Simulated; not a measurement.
# C3O: a trial structure relaxed, part 3 of 4

The task: take a trial cell of C3O to zero force and stress.

DFT PBE+D3(BJ), scalar-relativistic, plane waves, PAW. Earlier steps stand in the parts before.

## Step 6: Relaxation on the finer mesh

The end of the coarse run is made exact in the group found at a tolerance of 0.06 Å and reduced to its primitive cell.

Input file input.yaml:

```yaml
crystal:
  lattice:
    - [2.3480318688, 0.0, 0.0]
    - [0.0, 2.3480318688, 0.0]
    - [0.0, 0.0, 5.9476958446]
  atoms:
    - { symbol: C, position: [0.0, 0.5, 0.0] }
    - { symbol: C, position: [0.5, 0.0, 0.0] }
    - { symbol: C, position: [0.0, 0.0, 0.5], spin: 0.38 }
    - { symbol: O, position: [0.5, 0.5, 0.5] }
basis:
  ecutwfc: 420
kpoints:
  mp_grid: { grid: [20, 20, 8] }
hamiltonian:
  xc: pbe
  dispersion: d3bj
scf:
  occupations: { method: gaussian, width: 0.1 }
output:
  forces: true
  stress: true
  eigenvalues: true
  populations: true
magnetization:
  spin_polarized: true
relax:
  adjacent_minimum: "off"
  f_tol: 0.01
  max_steps: 80
  cell: { stress_tol: 0.05 }
```

Launch:

```
dft run input.yaml --threads 1 --pin off --max-ram 2560MiB --backend cpu --events-out ev --progress --plain --runs-dir out
```

The program printed:

```text
Warning: RAYON_NUM_THREADS=1 ignored (pool sized by the plan → 1); use --threads N
Engine: dft, aarch64-unknown-linux-gnu
Pseudopotentials: kind: paw
Pseudopotential: C, paw, valence charge 4, recommended cutoff 420 eV (normal), C.paw
Pseudopotential: O, paw, valence charge 6, recommended cutoff 420 eV (normal), O.paw
Functional definition: PBE
  parameter kappa = 0.804
  parameter beta = 0.06672455060314922
  exchange = pbe_x(kappa = kappa, mu = beta*pi^2/3)
  correlation = pbe_c(beta = beta)
Crystal: 4 atoms, lattice volume = 32.791 Å³
Basis set: ecut = 420 eV, 623 PW (Γ), exchange–correlation on 32×32×80 points (8 copies of the dense FFT grid, shifted against one another)
Bands: 14, of which v1, the nominal top of the filled ones, is band 9 counted from 1 (8 counted from 0)
Symmetry: 16 space group operations
Space group: P4/mmm (ITA 123), of the structure as read, at distance tolerance 3.2e-5 Å
Magnetic group: BNS 123.339 (UNI 999), of the structure as read, at distance tolerance 3.2e-5 Å
k-points: 330 of 3200
Non-local potential: C, projectors of the file, l = 0: 2, l = 1: 2, l = 2: 1
Non-local potential: O, projectors of the file, l = 0: 2, l = 1: 2, l = 2: 1
PAW form: soft (Blöchl's): semilocal exchange-correlation on the pseudo side does not see the compensation charge
PAW one-centre angular grid: C, 110 points (default); XC on 64 Gauss nodes
PAW one-centre angular grid: O, 110 points (default); XC on 64 Gauss nodes
Starting moments: Σ|m| = 0.38 μB on 1 of 4 sites
Initial wavefunctions: pseudopotential atomic-orbital guess
Functional: x = pbe(κ = 0.804, μ = 0.2195149727645171), c = pbe(β = 0.06672455060314922)
SCF iter   1: F=—  HF=-1313.839371 eV  |F-HF|=—  |Δ(HF+E_count)|=         —  Δρ=9.55e-2 (↑9.55e-2 ↓8.33e-2)  dr2=4.88e1  dr2_m=3.16e-2  M=0.052 μB ∫|m|=0.111 μB  β_m=0.30  ethr=3.10e-3  ⟨swp⟩=4.8  Hψ=44007  notcnv=0
preconditioner: auto → none  [metal: Δε(μ)=0.003 eV  Ē_g=14.100 eV  σ=0.100 eV  W_gap=0.02  n_scr=4 (ndim 8)  ℏωp=27.5 eV  f_vac=0.000  D(μ)=1.01/eV (n_scr^D=4)  sad-step TF]
SCF iter   2: F=—  HF=-1309.869236 eV  |F-HF|=—  |Δ(HF+E_count)|=    3.97e0  Δρ=5.37e-2 (↑5.37e-2 ↓4.69e-2)  dr2=1.86e1  dr2_m=1.38e-2  M=0.072 μB ∫|m|=0.119 μB  β_m=0.30  ethr=3.10e-3  ⟨swp⟩=2.9  Hψ=22703  notcnv=0  defer=481
SCF iter   3: F=—  HF=-1308.884338 eV  |F-HF|=—  |Δ(HF+E_count)|=   9.85e-1  Δρ=6.34e-2 (↑6.34e-2 ↓6.14e-2)  dr2=1.08e1  dr2_m=4.94e-3  M=0.178 μB ∫|m|=0.178 μB  β_m=0.30  ethr=3.10e-3  ⟨swp⟩=2.9  Hψ=23221  notcnv=0  defer=449
SCF iter   4: F=—  HF=-1308.780633 eV  |F-HF|=—  |Δ(HF+E_count)|=   1.04e-1  Δρ=3.93e-2 (↑3.93e-2 ↓3.43e-2)  dr2=7.82e0  dr2_m=4.84e-3  M=0.086 μB ∫|m|=0.104 μB  β_m=0.30  ethr=3.10e-3  ⟨swp⟩=2.4  Hψ=22521  notcnv=0  defer=386
SCF iter   5: F=—  HF=-1308.096653 eV  |F-HF|=—  |Δ(HF+E_count)|=   6.84e-1  Δρ=1.48e-2 (↑1.48e-2 ↓1.37e-2)  dr2=1.01e0  dr2_m=1.72e-3  M=0.123 μB ∫|m|=0.130 μB  β_m=0.30  ethr=3.10e-3  ⟨swp⟩=2.0  Hψ=16761  notcnv=0  defer=487
SCF iter   6: F=—  HF=-1308.020014 eV  |F-HF|=—  |Δ(HF+E_count)|=   7.66e-2  Δρ=3.76e-3 (↑3.76e-3 ↓3.12e-3)  dr2=5.39e-3  dr2_m=1.10e-3  M=0.147 μB ∫|m|=0.151 μB  β_m=1.00  ethr=3.10e-3  ⟨swp⟩=1.2  Hψ=14540  notcnv=0  defer=409
SCF iter   7: F=—  HF=-1308.021592 eV  |F-HF|=—  |Δ(HF+E_count)|=   1.58e-3  Δρ=2.15e-3 (↑1.23e-3 ↓2.15e-3)  dr2=3.41e-3  dr2_m=4.78e-4  M=0.167 μB ∫|m|=0.175 μB  β_m=1.00  ethr=3.00e-5  ⟨swp⟩=2.3  Hψ=13828  notcnv=0  defer=417
SCF iter   8: F=—  HF=-1308.022145 eV  |F-HF|=—  |Δ(HF+E_count)|=   5.53e-4  Δρ=1.40e-3 (↑1.40e-3 ↓1.30e-3)  dr2=8.36e-5  dr2_m=5.29e-4  M=0.195 μB ∫|m|=0.202 μB  β_m=1.00  ethr=1.89e-5  ⟨swp⟩=1.6  Hψ=10304  notcnv=0  defer=417
SCF iter   9: F=—  HF=-1308.023174 eV  |F-HF|=—  |Δ(HF+E_count)|=   1.03e-3  Δρ=1.54e-3 (↑1.54e-3 ↓1.39e-3)  dr2=5.48e-5  dr2_m=6.43e-4  M=0.225 μB ∫|m|=0.234 μB  β_m=1.00  ethr=4.64e-7  ⟨swp⟩=2.0  Hψ=14572  notcnv=0  defer=417
SCF iter  10: F=—  HF=-1308.024383 eV  |F-HF|=—  |Δ(HF+E_count)|=   1.21e-3  Δρ=1.57e-3 (↑1.57e-3 ↓1.52e-3)  dr2=3.69e-6  dr2_m=7.14e-4  M=0.257 μB ∫|m|=0.267 μB  β_m=1.00  ethr=3.04e-7  ⟨swp⟩=2.1  Hψ=14624  notcnv=0  defer=417
SCF iter  11: F=—  HF=-1308.025702 eV  |F-HF|=—  |Δ(HF+E_count)|=   1.32e-3  Δρ=1.54e-3 (↑1.54e-3 ↓1.50e-3)  dr2=1.25e-6  dr2_m=6.94e-4  M=0.289 μB ∫|m|=0.299 μB  β_m=1.00  ethr=2.05e-8  ⟨swp⟩=3.0  Hψ=18551  notcnv=0  defer=418
SCF iter  12: F=—  HF=-1308.026974 eV  |F-HF|=—  |Δ(HF+E_count)|=   1.27e-3  Δρ=1.49e-3 (↑1.49e-3 ↓1.33e-3)  dr2=1.33e-5  dr2_m=5.97e-4  M=0.317 μB ∫|m|=0.329 μB  β_m=1.00  ethr=6.93e-9  ⟨swp⟩=3.0  Hψ=20521  notcnv=0  defer=422
SCF iter  13: F=—  HF=-1308.028074 eV  |F-HF|=—  |Δ(HF+E_count)|=   1.10e-3  Δρ=1.44e-3 (↑1.44e-3 ↓1.09e-3)  dr2=5.97e-5  dr2_m=4.76e-4  M=0.342 μB ∫|m|=0.356 μB  β_m=1.00  ethr=6.93e-9  ⟨swp⟩=3.0  Hψ=20142  notcnv=0  defer=426
SCF iter  14: F=—  HF=-1308.028963 eV  |F-HF|=—  |Δ(HF+E_count)|=   8.89e-4  Δρ=1.34e-3 (↑1.34e-3 ↓8.79e-4)  dr2=1.30e-4  dr2_m=3.63e-4  M=0.363 μB ∫|m|=0.378 μB  β_m=1.00  ethr=6.93e-9  ⟨swp⟩=3.0  Hψ=19830  notcnv=0  defer=430
SCF iter  15: F=—  HF=-1308.029656 eV  |F-HF|=—  |Δ(HF+E_count)|=   6.93e-4  Δρ=1.24e-3 (↑1.24e-3 ↓6.92e-4)  dr2=1.71e-4  dr2_m=2.71e-4  M=0.380 μB ∫|m|=0.398 μB  β_m=0.30  ethr=6.93e-9  ⟨swp⟩=3.0  Hψ=19412  notcnv=0  defer=431
Mixer restart at iter 15: flushing history
spin-set hold released at iteration 15 (site moments' squared step at or under half its running peak, from the soft ceiling on): the magnetisation degrees of freedom join the quasi-Newton model from the next iteration; the mixer history was flushed
SCF iter  16: F=—  HF=-1308.030028 eV  |F-HF|=—  |Δ(HF+E_count)|=   3.72e-4  Δρ=1.00e-3 (↑7.29e-4 ↓1.00e-3)  dr2=5.75e-4  dr2_m=2.04e-4  M=0.382 μB ∫|m|=0.401 μB  β_m=0.35  ethr=6.93e-9  ⟨swp⟩=3.2  Hψ=18864  notcnv=0  defer=431
SCF iter  17: F=—  HF=-1308.030454 eV  |F-HF|=—  |Δ(HF+E_count)|=   4.26e-4  Δρ=1.67e-3 (↑1.67e-3 ↓6.44e-4)  dr2=2.86e-3  dr2_m=3.05e-4  M=0.393 μB ∫|m|=0.410 μB  β_m=0.04  ethr=6.93e-9  ⟨swp⟩=3.1  Hψ=20516  notcnv=0  defer=421  recentre
SCF iter  18: F=—  HF=-1308.030236 eV  |F-HF|=—  |Δ(HF+E_count)|=   2.19e-4  Δρ=9.18e-4 (↑9.18e-4 ↓7.87e-4)  dr2=9.27e-6  dr2_m=2.15e-4  M=0.389 μB ∫|m|=0.408 μB  β_m=0.03  ethr=6.93e-9  ⟨swp⟩=3.0  Hψ=19784  notcnv=0  defer=400
SCF iter  19: F=—  HF=-1308.030458 eV  |F-HF|=—  |Δ(HF+E_count)|=   2.22e-4  Δρ=9.00e-4 (↑9.00e-4 ↓7.06e-4)  dr2=1.42e-5  dr2_m=1.90e-4  M=0.395 μB ∫|m|=0.415 μB  β_m=0.08  ethr=6.93e-9  ⟨swp⟩=2.6  Hψ=15846  notcnv=0  defer=401
SCF iter  20: F=—  HF=-1308.030871 eV  |F-HF|=—  |Δ(HF+E_count)|=   4.13e-4  Δρ=8.03e-4 (↑8.03e-4 ↓6.01e-4)  dr2=9.35e-5  dr2_m=1.37e-4  M=0.412 μB ∫|m|=0.434 μB  β_m=0.08  ethr=6.93e-9  ⟨swp⟩=3.0  Hψ=19251  notcnv=0  defer=401
SCF iter  21: F=—  HF=-1308.031213 eV  |F-HF|=—  |Δ(HF+E_count)|=   3.42e-4  Δρ=4.13e-4 (↑3.65e-4 ↓4.13e-4)  dr2=1.58e-5  dr2_m=4.33e-5  M=0.427 μB ∫|m|=0.451 μB  β_m=0.28  ethr=6.93e-9  ⟨swp⟩=3.1  Hψ=19525  notcnv=0  defer=401
SCF iter  22: F=-1308.031330 eV  HF=-1308.031333 eV  |F-HF|=2.63e-6  |Δ(HF+E_count)|=   1.20e-4  Δρ=3.14e-4 (↑3.14e-4 ↓2.27e-4)  dr2=2.43e-5  dr2_m=2.06e-5  M=0.436 μB ∫|m|=0.460 μB  β_m=0.46  ethr=6.93e-9  ⟨swp⟩=3.1  Hψ=17712  notcnv=0  defer=402
SCF iter  23: F=-1308.031272 eV  HF=-1308.031379 eV  |F-HF|=1.08e-4  |Δ(HF+E_count)|=   4.65e-5  Δρ=3.30e-4 (↑3.30e-4 ↓1.71e-4)  dr2=1.24e-4  dr2_m=1.37e-5  M=0.441 μB ∫|m|=0.465 μB  β_m=0.46  ethr=6.93e-9  ⟨swp⟩=2.5  Hψ=15414  notcnv=0  defer=403  recentre
SCF iter  24: F=-1308.031401 eV  HF=-1308.031405 eV  |F-HF|=3.92e-6  |Δ(HF+E_count)|=   2.55e-5  Δρ=1.18e-4 (↑1.18e-4 ↓7.03e-5)  dr2=5.71e-6  dr2_m=1.03e-6  M=0.448 μB ∫|m|=0.473 μB  β_m=0.38  ethr=6.93e-9  ⟨swp⟩=3.1  Hψ=18008  notcnv=0  defer=403
SCF iter  25: F=-1308.031406 eV  HF=-1308.031406 eV  |F-HF|=2.66e-7  |Δ(HF+E_count)|=   9.45e-7  Δρ=4.80e-5 (↑4.44e-5 ↓4.80e-5)  dr2=2.08e-7  dr2_m=5.15e-7  M=0.450 μB ∫|m|=0.476 μB  β_m=0.69  ethr=6.93e-9  ⟨swp⟩=2.0  Hψ=14974  notcnv=0  defer=404
SCF iter  26: F=-1308.031405 eV  HF=-1308.031406 eV  |F-HF|=9.74e-7  |Δ(HF+E_count)|=   3.17e-7  Δρ=2.10e-5 (↑2.10e-5 ↓1.87e-5)  dr2=1.06e-6  dr2_m=4.11e-8  M=0.450 μB ∫|m|=0.475 μB  β_m=0.69  ethr=5.56e-10  ⟨swp⟩=7.2  Hψ=45600  notcnv=0  recentre
SCF iter  27: F=-1308.031397 eV  HF=-1308.031407 eV  |F-HF|=1.04e-5  |Δ(HF+E_count)|=   9.53e-7  Δρ=6.37e-5 (↑6.37e-5 ↓3.24e-5)  dr2=1.10e-5  dr2_m=1.50e-7  M=0.450 μB ∫|m|=0.476 μB  β_m=0.69  ethr=1.16e-9  ⟨swp⟩=2.0  Hψ=14756  notcnv=0  recentre
SCF iter  28: F=-1308.031406 eV  HF=-1308.031406 eV  |F-HF|=4.36e-8  |Δ(HF+E_count)|=   8.94e-7  Δρ=1.17e-5 (↑1.17e-5 ↓6.81e-6)  dr2=5.88e-8  dr2_m=1.08e-8  M=0.450 μB ∫|m|=0.476 μB  β_m=0.57  ethr=5.56e-10  ⟨swp⟩=2.4  Hψ=33917  notcnv=0
SCF iter  29: F=-1308.031406 eV  HF=-1308.031406 eV  |F-HF|=5.16e-10  |Δ(HF+E_count)|=   1.08e-8  Δρ=9.20e-7 (↑9.20e-7 ↓7.65e-7)  dr2=1.23e-10  dr2_m=1.61e-10  M=0.450 μB ∫|m|=0.476 μB  ethr=3.27e-10  ⟨swp⟩=4.4  Hψ=31617  notcnv=0
at 2 of the mixer's solves, the last at iteration 22, it left a direction of its history that read negative out of its fit and stepped the other way along it
WARN: dispersion: an atom stands within reach of a switch of its C6 between two reference coordination numbers of its element: through that C6 alone, e_disp changes by 0.025 eV or more while the distances to its neighbours run over a stretch of 0.05 Å that contains this geometry (sites counted from 0 in the run's list of atoms or, in a supercell that it derives, in that cell's: here a list of 4) — site 2 (C): coordination number 3.785 (about 3.42 to 4.15 with every neighbour 0.05 Å farther or nearer), switch near 3.492 between the references 3.984 (weight 0.91) and 2.999 (weight 0.09), e_disp changing by some 0.03 eV. This is how the published method behaves, and the energy and the forces stay consistent. Where you compare this geometry's total energy with another's, compare their components.e_disp too, and, where the geometries are yours to choose, keep both on one side of the switch, which a site's coordination number tells: a relaxation that ends in reach of it can search the other side under relax.adjacent_minimum: search, except where no move that the cell, the constraints and the symmetry allow carries the atom there
SCF 1 converged in 29 iterations: F = -1308.031406 eV  dr2 = 1.23e-10
relax step   1: F+E_penalty+E_count = -1308.03140603 eV  Δ(F+E_penalty+E_count) = +0.000e0 eV  max|allowed force component| = 2.391e-30 eV/Å  Δτ_max = 0.0000 Å  P = +1.573 GPa  Ω = 32.791 Å³  (29 SCF iters, dr2 threshold 1.00e-7 eV, accepted)
[... from here on, the SCF cycles and remarks between the steps are left out ...]
relax step   2: F+E_penalty+E_count = -1308.03051225 eV  Δ(F+E_penalty+E_count) = +8.938e-4 eV  max|allowed force component| = 5.276e-30 eV/Å  Δτ_max = 0.0000 Å  P = +0.363 GPa  Ω = 34.095 Å³  energy of the carried Pulay correction = -7.312e-3 eV  (12 SCF iters, dr2 threshold 4.00e-7 eV, accepted)
relax step   3: F+E_penalty+E_count = -1308.03180210 eV  Δ(F+E_penalty+E_count) = -1.290e-3 eV  max|allowed force component| = 2.342e-30 eV/Å  Δτ_max = 0.0000 Å  P = +0.240 GPa  Ω = 33.935 Å³  energy of the carried Pulay correction = -6.405e-3 eV  (10 SCF iters, dr2 threshold 4.00e-7 eV, accepted)
relax step   4: F+E_penalty+E_count = -1308.03186763 eV  Δ(F+E_penalty+E_count) = -6.553e-5 eV  max|allowed force component| = 5.049e-29 eV/Å  Δτ_max = 0.0000 Å  P = +0.016 GPa  Ω = 33.937 Å³  energy of the carried Pulay correction = -6.394e-3 eV  (8 SCF iters, dr2 threshold 3.85e-7 eV, accepted)
relax step   5: F+E_penalty+E_count = -1308.04019716 eV  Δ(F+E_penalty+E_count) = -8.330e-3 eV  max|allowed force component| = 3.984e-29 eV/Å  Δτ_max = 0.0000 Å  P = +0.359 GPa  Ω = 33.937 Å³  stress off target by 6.38e-1 GPa  SCF on the basis re-selected at this cell (its energy is not comparable with the rows above)  (10 SCF iters)
relax step   6: F+E_penalty+E_count = -1308.03919751 eV  Δ(F+E_penalty+E_count) = +9.997e-4 eV  max|allowed force component| = 2.465e-30 eV/Å  Δτ_max = 0.0000 Å  P = +0.229 GPa  Ω = 34.304 Å³  energy of the carried Pulay correction = -1.990e-3 eV  (13 SCF iters, dr2 threshold 4.00e-7 eV, accepted)
relax step   7: F+E_penalty+E_count = -1308.03770723 eV  Δ(F+E_penalty+E_count) = +1.490e-3 eV  max|allowed force component| = 6.055e-29 eV/Å  Δτ_max = 0.0000 Å  P = +0.007 GPa  Ω = 34.618 Å³  energy of the carried Pulay correction = -3.758e-3 eV  (12 SCF iters, dr2 threshold 1.89e-7 eV, accepted)
relax step   8: F+E_penalty+E_count = -1308.04193538 eV  Δ(F+E_penalty+E_count) = -4.228e-3 eV  max|allowed force component| = 6.015e-29 eV/Å  Δτ_max = 0.0000 Å  P = +0.093 GPa  Ω = 34.618 Å³  stress off target by 2.45e-1 GPa  SCF on the basis re-selected at this cell (its energy is not comparable with the rows above)  (10 SCF iters)
relax step   9: F+E_penalty+E_count = -1308.04077669 eV  Δ(F+E_penalty+E_count) = +1.159e-3 eV  max|allowed force component| = 3.205e-31 eV/Å  Δτ_max = 0.0000 Å  P = -0.031 GPa  Ω = 34.875 Å³  energy of the carried Pulay correction = -1.354e-3 eV  (10 SCF iters, dr2 threshold 1.51e-7 eV, accepted)
relax step  10: F+E_penalty+E_count = -1308.04073929 eV  Δ(F+E_penalty+E_count) = +3.741e-5 eV  max|allowed force component| = 1.381e-29 eV/Å  Δτ_max = 0.0000 Å  P = -0.000 GPa  Ω = 34.882 Å³  energy of the carried Pulay correction = -1.393e-3 eV  (7 SCF iters, dr2 threshold 7.02e-9 eV, accepted)
relax step  11: F+E_penalty+E_count = -1308.04216031 eV  Δ(F+E_penalty+E_count) = -1.421e-3 eV  max|allowed force component| = 8.480e-30 eV/Å  Δτ_max = 0.0000 Å  P = +0.012 GPa  Ω = 34.882 Å³  stress off target by 6.84e-2 GPa  SCF on the basis re-selected at this cell (its energy is not comparable with the rows above)  (9 SCF iters)
relax step  12: F+E_penalty+E_count = -1308.04181819 eV  Δ(F+E_penalty+E_count) = +3.421e-4 eV  max|allowed force component| = 2.897e-31 eV/Å  Δτ_max = 0.0000 Å  P = -0.005 GPa  Ω = 34.952 Å³  energy of the carried Pulay correction = -3.569e-4 eV  (9 SCF iters, dr2 threshold 1.17e-8 eV, accepted)
relax step  13: F+E_penalty+E_count = -1308.04217550 eV  Δ(F+E_penalty+E_count) = -3.573e-4 eV  max|allowed force component| = 1.282e-30 eV/Å  Δτ_max = 0.0000 Å  P = -0.002 GPa  Ω = 34.952 Å³  stress off target by 1.94e-2 GPa  SCF on the basis re-selected at this cell (its energy is not comparable with the rows above)  (7 SCF iters)
basis re-selected at this cell: Δ(F+E_penalty+E_count) = -3.573e-4 eV, ΔP = +0.003 GPa vs the last step (what re-selecting the basis moved, of the pressure what is left beyond the Pulay correction that the steps carried, after the strain that the cell walked since its last selection, with what the two solves' SCF thresholds leave and, on support functions, any second-order correction that the steps lacked; it is no measure of the basis error at this ecutwfc). This SCF's stress stands 1.94e-2 GPa from its target on what of the cell is left free (relax.cell.stress_tol is 5.00e-2 GPa) and its largest allowed force component is 1.28e-30 eV/Å (relax.f_tol is 1.00e-2 eV/Å): within both. The SCF that opened basis_selection 3 on the relax_step rows held site moments apart from the step before it or from the last such SCF, and the relaxation stands in the state that it held: that need not be the state that the run set out in. Its row bears moments_apart
SCF converged after 7 iterations
Magnetization: 0.6490 μB (9.3245 up, 8.6755 down)
Absolute magnetization: 0.6560 μB (∫|ρ↑−ρ↓|, with the PAW one-centre terms)
Spin contamination: 0.0302 ħ² per cell (⟨S²⟩ above its minimum at these occupations)
Per-site moments (μB) at R_I (Å): [(-0.00010636009399306834, 0.6868458628184047), (-0.0001063600939930417, 0.6868458628184047), (0.3297643193150151, 0.6868458628184047), (0.04601235267026865, 0.6868458628184047)]
Free energy (F): -1308.042175 eV
Harris-Foulkes:  -1308.042175 eV  (|F-HF|=1.82e-11)
Internal energy: -1308.034458 eV  (E = F + TS)
E sigma→0 (E₀):  -1308.038317 eV
Entropy (-TS):   -0.007717 eV (-1.929 meV/atom)
Fermi energy:    7.199749 eV
--- Per-component energies (eV) ---
  E_band       = -33.794114
  E_kinetic    = 424.590125
  E_local      = -770.610627  (includes V_loc(G=0)·N_el)
  E_nonlocal   = 130.597067
  E_hartree    = 249.090758
  E_xc         = -213.065255
  E_vxc        = -266.420087  (∫ρ·V_xc dr)
  E_paw        = -451.242635  (= ΣΔE_a)
  E_vpaw       = -50.134401  (= ΣTr[D̂ρ^β])
  E_aug_tail   = 0.002363  (compensation charges beyond the density's cutoff)
  E_ewald      = -676.958152
  E_disp       = -0.438104  (pairwise vdW)
  E_smearing   = -0.007717  (= −TS)
  E_closure    = 0.000000  (closes the sum)
  Σ components = -1308.042175   (vs F -1308.042175, Δ=0.00e0)
--- Forces (eV/Å), atoms counted from 1 ---
  atom   1  C      0.00000000     0.00000000     0.00000000
  atom   2  C      0.00000000     0.00000000     0.00000000
  atom   3  C      0.00000000     0.00000000     0.00000000
  atom   4  O      0.00000000    -0.00000000     0.00000000
  max |Σ_I F_I| component: 1.60e-30 eV/Å
--- Stress (GPa, compression-positive) ---
       -0.012025       0.000000       0.000000
        0.000000      -0.012025       0.000000
        0.000000       0.000000       0.019428
  P = ⅓ Tr σ = -0.0015 GPa (-0.015 kbar)
--- Band table (eV; the first three rows and the last of 660) ---
  k-point 0 ↑: bands = ["-17.7409", "-11.2818", "-2.0643", "-0.0997", "-0.0997", "1.2246", "3.3051", "4.4545", "4.4545", "9.5789", "12.7784", "13.5300", "15.1827", "15.6159"]
  k-point 1 ↑: bands = ["-17.7407", "-11.2840", "-2.0144", "-0.0996", "-0.0996", "1.1175", "3.3415", "4.4544", "4.4544", "9.5443", "13.0144", "13.5305", "15.1815", "15.6159"]
  k-point 2 ↑: bands = ["-17.7403", "-11.2893", "-1.8839", "-0.0994", "-0.0994", "0.8604", "3.4180", "4.4544", "4.4544", "9.4729", "13.5319", "13.6677", "15.1793", "15.6157"]
  k-point 329 ↓: bands = ["-12.7304", "-5.0968", "-5.0968", "-2.3732", "-2.3705", "0.2200", "0.4705", "0.4705", "3.0702", "8.8138", "8.8138", "9.0181", "17.6205", "17.6205"]
--- Relaxed structure (9 steps of the walk, 9 accepted, 4 SCFs on fresh bases) ---
  F+E_penalty+E_count = -1308.04217550 eV   max|allowed force component| = 1.282e-30 eV/Å   (the final SCF, on the basis selected at the relaxed cell)
  cell:  # Å, volume = 34.9518 Å³
    - [2.354779962321547, 0.0, 0.0]
    - [1.766046945447019e-35, 2.354779962321547, 0.0]
    - [0.0, 0.0, 6.3033205944523125]
  atoms:
    - { symbol: C, position: [1.152563087389681e-35, 0.5, 0.0] }
    - { symbol: C, position: [0.5, -2.5131607962985937e-36, 0.0] }
    - { symbol: C, position: [1.656242887325552e-35, -2.553211167554348e-36, 0.5] }
    - { symbol: O, position: [0.5, 0.5, 0.5] }
--- Löwdin populations: 4 sites ---
  site symbol       q [e]    m [muB]
     0      C      3.9859    -0.0030
     1      C      3.9859    -0.0030
     2      C      3.8003     0.6175
     3      O      6.1177     0.0329
  spilling = 0.006123 (of n_electrons = 18.000000)
```

Run time: 4.6 min. Hardware: 1 thread of Arm Neoverse V2, shared host; peak memory 0.52 GiB.

Step by step:

| step | E - E(step 1) (eV/cell) | largest force component (eV/Å) | pressure (GPa) | volume (Å³) |
| --- | --- | --- | --- | --- |
| 1 | 0.0000 | 0.0000 | 1.57 | 32.79 |
| 2 | 0.0009 | 0.0000 | 0.36 | 34.09 |
| 3 | -0.0004 | 0.0000 | 0.24 | 33.93 |
| 4 | -0.0005 | 0.0000 | 0.02 | 33.94 |
| 5 | -0.0088 | 0.0000 | 0.36 | 33.94 |
| 6 | -0.0078 | 0.0000 | 0.23 | 34.30 |
| 7 | -0.0063 | 0.0000 | 0.01 | 34.62 |
| 8 | -0.0105 | 0.0000 | 0.09 | 34.62 |
| 9 | -0.0094 | 0.0000 | -0.03 | 34.88 |
| 10 | -0.0093 | 0.0000 | 0.00 | 34.88 |
| 11 | -0.0108 | 0.0000 | 0.01 | 34.88 |
| 12 | -0.0104 | 0.0000 | 0.00 | 34.95 |
| 13 | -0.0108 | 0.0000 | 0.00 | 34.95 |

Step 1 is the start. Steps 5, 8, 11, 13 each repeat the geometry before them on a plane-wave basis chosen anew, so the energy can jump there without any move. The walk judges its steps with a correction for the finite basis (Pulay term) that this column leaves out, so accepted steps can climb here and lower ones be refused.

|  | before | after | change |
| --- | --- | --- | --- |
| a (Å) | 2.348 | 2.355 | +0.3 % |
| b (Å) | 2.348 | 2.355 | +0.3 % |
| c (Å) | 5.948 | 6.303 | +6.0 % |
| volume (Å³/atom) | 8.20 | 8.74 | +6.6 % |
| shortest distance (Å) | 1.660 | 1.665 | +0.3 % |
| space group (0.01 Å) | P4/mmm | P4/mmm | same |

The run keeps the 16 symmetry operations of the start, so it could not have lowered the symmetry.

Site by site:

```tsv
atom	moment in the atom's sphere (μB)	Löwdin electrons
C1	0.00	3.99
C2	0.00	3.99
C3	0.33	3.80
O4	0.05	6.12
```

[end of part 3 of 4]
